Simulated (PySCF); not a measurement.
# C₆H₃NO₂: runs on many settings

Which settings matter for C₆H₃NO₂ (`N#Cc1ccc(=O)oc1`)?

Computed with PySCF 2.14.0, with density-fitted response routines of our own, on a single molecule, in the gas phase or a continuum. Atoms count from 0, in the outputs and in this text.

## (1) Starting geometry

12 atoms, charge 0, multiplicity 1; geometry from: GFN2-xTB.

Bonds of the start (Å): N0–C1 1.15, C1–C2 1.41, C2–C3 1.44, C3–C4 1.35, C4–C5 1.45, C5–O6 1.20, C5–O7 1.40, O7–C8 1.32, C8–C2 1.36, C3–H9 1.08, C4–H10 1.08, C8–H11 1.08.

## (2) J couplings: wB97X/6-31G*

Job settings and geometry (Å):

```
{"job": {"kind": "j", "xc": "wB97X", "basis": "6-31G*"}, "charge": 0, "multiplicity": 1}
N      3.462706     0.623236    -0.149306
C      2.350736     0.354296    -0.098698
C      0.972076     0.050810    -0.038107
C     -0.013624     1.093927    -0.043103
C     -1.319850     0.765332     0.015436
C     -1.759923    -0.615464     0.082521
O     -2.892265    -1.007068     0.136363
O     -0.742116    -1.569604     0.084433
C      0.533325    -1.235885     0.026786
H      0.312544     2.122136    -0.094300
H     -2.101915     1.507243     0.014854
H      1.199504    -2.089645     0.037094
```

Level: wB97X/6-31G* indirect spin-spin coupling, non-relativistic, gas phase.

Command:

```bash
OMP_NUM_THREADS=1 python probes_run.py task.json out
```

One launch serves the whole session: the jobs run in the order shown.

Standard output:

```text
coarse grid: 11616 points
cycle   1  E = -435.2953486588  dE =  2.379e+00  |g| = 1.089e+00  |ddm| = 4.064e+00
cycle   2  E = -435.0519487578  dE =  2.434e-01  |g| = 1.620e+00  |ddm| = 2.487e+00
cycle   3  E = -435.5651632099  dE = -5.132e-01  |g| = 1.187e-01  |ddm| = 1.535e+00
cycle   4  E = -435.5672800474  dE = -2.117e-03  |g| = 8.318e-02  |ddm| = 1.465e-01
cycle   5  E = -435.5686032561  dE = -1.323e-03  |g| = 1.391e-02  |ddm| = 7.027e-02
cycle   6  E = -435.5686746280  dE = -7.137e-05  |g| = 8.249e-03  |ddm| = 2.768e-02
cycle   7  E = -435.5686982930  dE = -2.367e-05  |g| = 2.681e-03  |ddm| = 1.186e-02
cycle   8  E = -435.5687030225  dE = -4.729e-06  |g| = 1.739e-03  |ddm| = 6.329e-03
final grid: 116776 points
cycle   9  E = -435.4841500569  dE = -8.812e-05  |g| = 5.846e-03  |ddm| = 3.430e-02
cycle  10  E = -435.4841485883  dE =  1.469e-06  |g| = 6.791e-03  |ddm| = 1.193e-02
cycle  11  E = -435.4841579649  dE = -9.377e-06  |g| = 1.136e-03  |ddm| = 5.923e-03
cycle  12  E = -435.4841583160  dE = -3.511e-07  |g| = 4.651e-04  |ddm| = 1.648e-03
cycle  13  E = -435.4841583898  dE = -7.378e-08  |g| = 1.119e-04  |ddm| = 6.695e-04
cycle  14  E = -435.4841584004  dE = -1.068e-08  |g| = 6.843e-05  |ddm| = 2.809e-04
cycle  15  E = -435.4841584042  dE = -3.774e-09  |g| = 2.367e-05  |ddm| = 2.008e-04
cycle  16  E = -435.4841584046  dE = -3.408e-10  |g| = 7.586e-06  |ddm| = 5.807e-05
converged SCF energy = -435.4841584046

Indirect spin-spin couplings (Hz)
  i      j    bonds     total        FC       PSO       DSO        SD
  0 N    9 H    4      0.243     0.149     0.043     0.052         -
  0 N   10 H    5     -0.226    -0.238    -0.096     0.108         -
  0 N   11 H    4      0.697     0.554     0.081     0.062         -
  1 C    9 H    3      3.466     3.342    -0.075     0.199         -
  1 C   11 H    3      4.015     3.900    -0.062     0.177         -
  2 C    9 H    2     -0.671    -0.127    -0.410    -0.134         -
  2 C   10 H    3      7.859     8.119     0.163    -0.423         -
  2 C   11 H    2      2.744     3.872    -0.869    -0.259         -
  3 C    9 H    1    153.791   153.378    -0.563     0.976         -
  3 C   10 H    2     -3.319    -1.726    -1.228    -0.365         -
  3 C   11 H    3      6.094     6.372     0.211    -0.489         -
  4 C    9 H    2     -3.049    -1.506    -1.194    -0.349         -
  4 C   10 H    1    160.777   159.972    -0.219     1.025         -
  4 C   11 H    4     -2.949    -2.696     0.201    -0.453         -
  5 C    9 H    3      8.605     8.701     0.252    -0.348         -
  5 C   10 H    2      2.635     3.093    -0.473     0.015         -
  5 C   11 H    3      5.690     6.024     0.168    -0.502         -
  6 O    9 H    4      0.347     0.359    -0.230     0.218         -
  6 O   10 H    3     -0.127    -0.516     0.345     0.044         -
  6 O   11 H    4      0.295     0.050     0.006     0.239         -
  7 O    9 H    4      0.150    -0.006    -0.079     0.235         -
  7 O   10 H    3     -0.637    -0.525    -0.377     0.265         -
  7 O   11 H    2    -15.366   -16.230     0.761     0.103         -
  8 C    9 H    3      5.316     5.521     0.260    -0.465         -
  8 C   10 H    4     -2.696    -2.497     0.243    -0.442         -
  8 C   11 H    1    182.269   181.824    -0.696     1.140         -
  9 H   10 H    3      8.945     9.461    -0.081    -0.434         -
  9 H   11 H    4      0.786     1.562     1.158    -1.934         -
 10 H   11 H    5      0.684     1.486     1.136    -1.939         -
```

Wall time 14 s (1 thread of Arm Neoverse V1, shared host); peak memory 0.68 GiB.

This basis has no tight s functions, so the Fermi-contact terms are rough.

A choice of the couplings up to four bonds, sorted by the number of bonds; isotopes 13C, 1H, 15N, 17O:

| pair | bonds | J (Hz) | Fermi contact (Hz) | dihedral (°) |
| --- | --- | --- | --- | --- |
| C8–H11 | 1 | 182.3 | 181.8 | – |
| C4–H10 | 1 | 160.8 | 160.0 | – |
| C3–H9 | 1 | 153.8 | 153.4 | – |
| O7–H11 | 2 | -15.4 | -16.2 | – |
| C3–H10 | 2 | -3.3 | -1.7 | – |
| C4–H9 | 2 | -3.0 | -1.5 | – |
| C2–H11 | 2 | 2.7 | 3.9 | – |
| C5–H10 | 2 | 2.6 | 3.1 | – |
| H9–H10 | 3 | 8.9 | 9.5 | 0 |
| C5–H9 | 3 | 8.6 | 8.7 | 180 |
| C2–H10 | 3 | 7.9 | 8.1 | 180 |
| C3–H11 | 3 | 6.1 | 6.4 | -180 |
| C5–H11 | 3 | 5.7 | 6.0 | 180 |
| C8–H9 | 3 | 5.3 | 5.5 | -180 |
| C1–H11 | 3 | 4.0 | 3.9 | 0 |
| C1–H9 | 3 | 3.5 | 3.3 | 0 |
| C4–H11 | 4 | -2.9 | -2.7 | – |
| C8–H10 | 4 | -2.7 | -2.5 | – |

The spin-dipole term was not solved, so all couplings lack that part.

The response was solved for the nuclei of H alone, so couplings that need other nuclei can be missing.

Quadrupole couplings from the field gradients of the same density:

| atom | isotope | eQq/h (MHz) | η |
| --- | --- | --- | --- |
| O6 | 17O | 9.154 | 0.02 |
| O7 | 17O | -8.498 | 0.08 |
| N0 | 14N | -3.658 | 0.25 |

## (3) Shielding tensors: BP86/def2-SVP

The job, as its differences from that of step 2:

```diff
@@ -1,2 +1,2 @@
-{"job": {"kind": "j", "xc": "wB97X", "basis": "6-31G*"}, "charge": 0, "multiplicity": 1}
+{"job": {"kind": "nmr", "xc": "BP86", "basis": "def2-SVP", "pop": false}, "charge": 0, "multiplicity": 1}
 N      3.462706     0.623236    -0.149306
```

Level: GIAO BP86/def2-SVP NMR shielding, non-relativistic, gas phase.

Standard output:

```text
coarse grid: 11616 points
cycle   1  E = -434.9638962983  dE =  1.660e+00  |g| = 1.036e+00  |ddm| = 4.596e+00
cycle   2  E = -431.2427050452  dE =  3.721e+00  |g| = 3.291e+00  |ddm| = 3.916e+00
cycle   3  E = -434.8628136495  dE = -3.620e+00  |g| = 1.080e+00  |ddm| = 3.828e+00
cycle   4  E = -435.1756298282  dE = -3.128e-01  |g| = 2.316e-01  |ddm| = 1.147e+00
cycle   5  E = -435.1733271150  dE =  2.303e-03  |g| = 2.545e-01  |ddm| = 3.840e-01
cycle   6  E = -435.1875735625  dE = -1.425e-02  |g| = 9.825e-02  |ddm| = 3.061e-01
cycle   7  E = -435.1894963747  dE = -1.923e-03  |g| = 4.209e-02  |ddm| = 1.074e-01
cycle   8  E = -435.1897820858  dE = -2.857e-04  |g| = 1.976e-02  |ddm| = 5.317e-02
cycle   9  E = -435.1898794971  dE = -9.741e-05  |g| = 6.406e-03  |ddm| = 2.411e-02
cycle  10  E = -435.1898851320  dE = -5.635e-06  |g| = 3.993e-03  |ddm| = 1.045e-02
cycle  11  E = -435.1898898438  dE = -4.712e-06  |g| = 1.434e-03  |ddm| = 5.344e-03
final grid: 116776 points
cycle  12  E = -435.2896011865  dE = -3.108e-05  |g| = 8.524e-03  |ddm| = 4.969e-02
cycle  13  E = -435.2895074767  dE =  9.371e-05  |g| = 2.276e-02  |ddm| = 3.102e-02
cycle  14  E = -435.2896111732  dE = -1.037e-04  |g| = 4.165e-03  |ddm| = 2.653e-02
cycle  15  E = -435.2896149345  dE = -3.761e-06  |g| = 7.093e-04  |ddm| = 3.840e-03
cycle  16  E = -435.2896150027  dE = -6.823e-08  |g| = 4.716e-04  |ddm| = 1.369e-03
cycle  17  E = -435.2896150613  dE = -5.856e-08  |g| = 6.695e-05  |ddm| = 4.981e-04
cycle  18  E = -435.2896150616  dE = -3.504e-10  |g| = 5.198e-05  |ddm| = 1.059e-04
cycle  19  E = -435.2896150622  dE = -6.386e-10  |g| = 1.369e-05  |ddm| = 5.937e-05
converged SCF energy = -435.2896150622

GIAO shielding tensors (ppm)
atom      isotropic    diamagn.    paramagn.     s11        s22        s33       span
  0 N      -24.332     326.743    -351.076   -170.969   -138.846    236.818    407.787
  1 C       86.028     272.245    -186.217    -15.222     -8.073    281.378    296.600
  2 C       98.671     264.612    -165.942     14.594    106.261    175.157    160.563
  3 C       54.863     250.623    -195.760    -48.057     44.766    167.880    215.936
  4 C       77.473     253.572    -176.099     -8.515     80.808    160.126    168.641
  5 C       44.044     254.877    -210.834    -50.332     79.266    103.197    153.530
  6 O      -70.438     387.710    -458.148   -334.272   -166.939    289.896    624.168
  7 O       31.797     398.702    -366.904   -177.971     -7.950    281.312    459.283
  8 C       35.966     253.396    -217.430    -53.621     41.040    120.477    174.098
  9 H       24.663      31.773      -7.110     22.647     23.170     28.172      5.525
 10 H       25.658      31.099      -5.440     23.271     24.606     29.098      5.827
 11 H       23.996      30.993      -6.997     21.076     23.782     27.130      6.054
```

Run time: 27 s. Hardware: 1 thread of Arm Neoverse V1, shared host; peak memory 0.61 GiB.

Shifts follow as δ = σ(reference) − σ, with reference shieldings (ppm) from runs at the same level and on the same kind of geometry: 1H TMS 31.75, 13C TMS 191.9, 15N NH3 268.7, 17O H2O 340.9. The references are single molecules in the gas phase, so shifts against H2O, NH3, PH3, H3PO4 or CFCl3 are not on the usual liquid scales and can be off by tens of ppm.

| atoms | environment | σ (ppm) | δ (ppm) |
| --- | --- | --- | --- |
| C8 | aromatic CH next to the ring oxygen | 36.0 | 156.0 |
| C5 | ring carbonyl carbon | 44.0 | 147.9 |
| C3 | aromatic CH | 54.9 | 137.1 |
| C4 | aromatic CH | 77.5 | 114.5 |
| C1 | nitrile carbon | 86.0 | 105.9 |
| C2 | substituted aromatic carbon | 98.7 | 93.3 |
| H11 | hydrogen on an aromatic CH next to the ring oxygen | 24.00 | 7.75 |
| H9 | hydrogen on an aromatic CH | 24.66 | 7.08 |
| H10 | hydrogen on an aromatic CH | 25.66 | 6.09 |
| N0 | nitrile nitrogen | -24.3 | 293.0 |
| O6 | carbonyl oxygen | -70.4 | 411.4 |
| O7 | aromatic ring oxygen | 31.8 | 309.1 |

Ring of atoms C2, C3, C4, C5, O7, C8: NICS(0) -1.2, NICS(1) -3.4, NICS(1)zz -5.6 ppm (means of both faces).

Orbitals, density, ELF and potential are computed afterwards from the orbital file.

Frontier orbitals at BP86/def2-SVP, with the share of their density that lies nearest to each atom:

| orbital | energy (eV) | lies on |
| --- | --- | --- |
| HOMO | -6.67 | O6 21 %; C2, C4, C8 about 16 % each; N0 11 % |
| LUMO | -3.42 | C8 25 %; C3, C4 about 18 % each; O7 12 % |

ELF in a plane through or near 12 of the atoms.

Ten even steps from '0' (0.00) to '9' (1.00):
```
0000000000000000000000000000
0000000000000000000000000000
0000000000000000000000000000
0000000000037600000000000000
0000000000299950048720000000
0000000000299960299980000000
0001454320069954699981000000
0005886564026238289830000000
0037985876548357626100000000
0038922763912724796247610000
0026887826822501632789720000
0002454663277546723747820000
0000122310152484663789720000
0000000000797374650488500000
0000000006999628860033100000
0000000007999205640000000000
0000000000686000000000000000
0000000000000000000000000000
0000000000000000000000000000
0000000000000000000000000000
```
The map spans 12.2 Å across and 9.6 Å up, centred on the molecule. Atoms in the plane (x, y in Å): N0 (-3.5, 0.4), C1 (-2.4, 0.2), C2 (-1.0, 0.0), C3 (-0.1, 1.1), C4 (1.3, 0.9), C5 (1.8, -0.5), O6 (3.0, -0.8), O7 (0.9, -1.5), C8 (-0.4, -1.3), H9 (-0.5, 2.1), H10 (2.0, 1.7), H11 (-1.0, -2.2).

On the surface of density 0.002 e/bohr³ the electrostatic potential runs from -1.49 V near N0 to 1.63 V near H11.

[end of part 1 of 2]
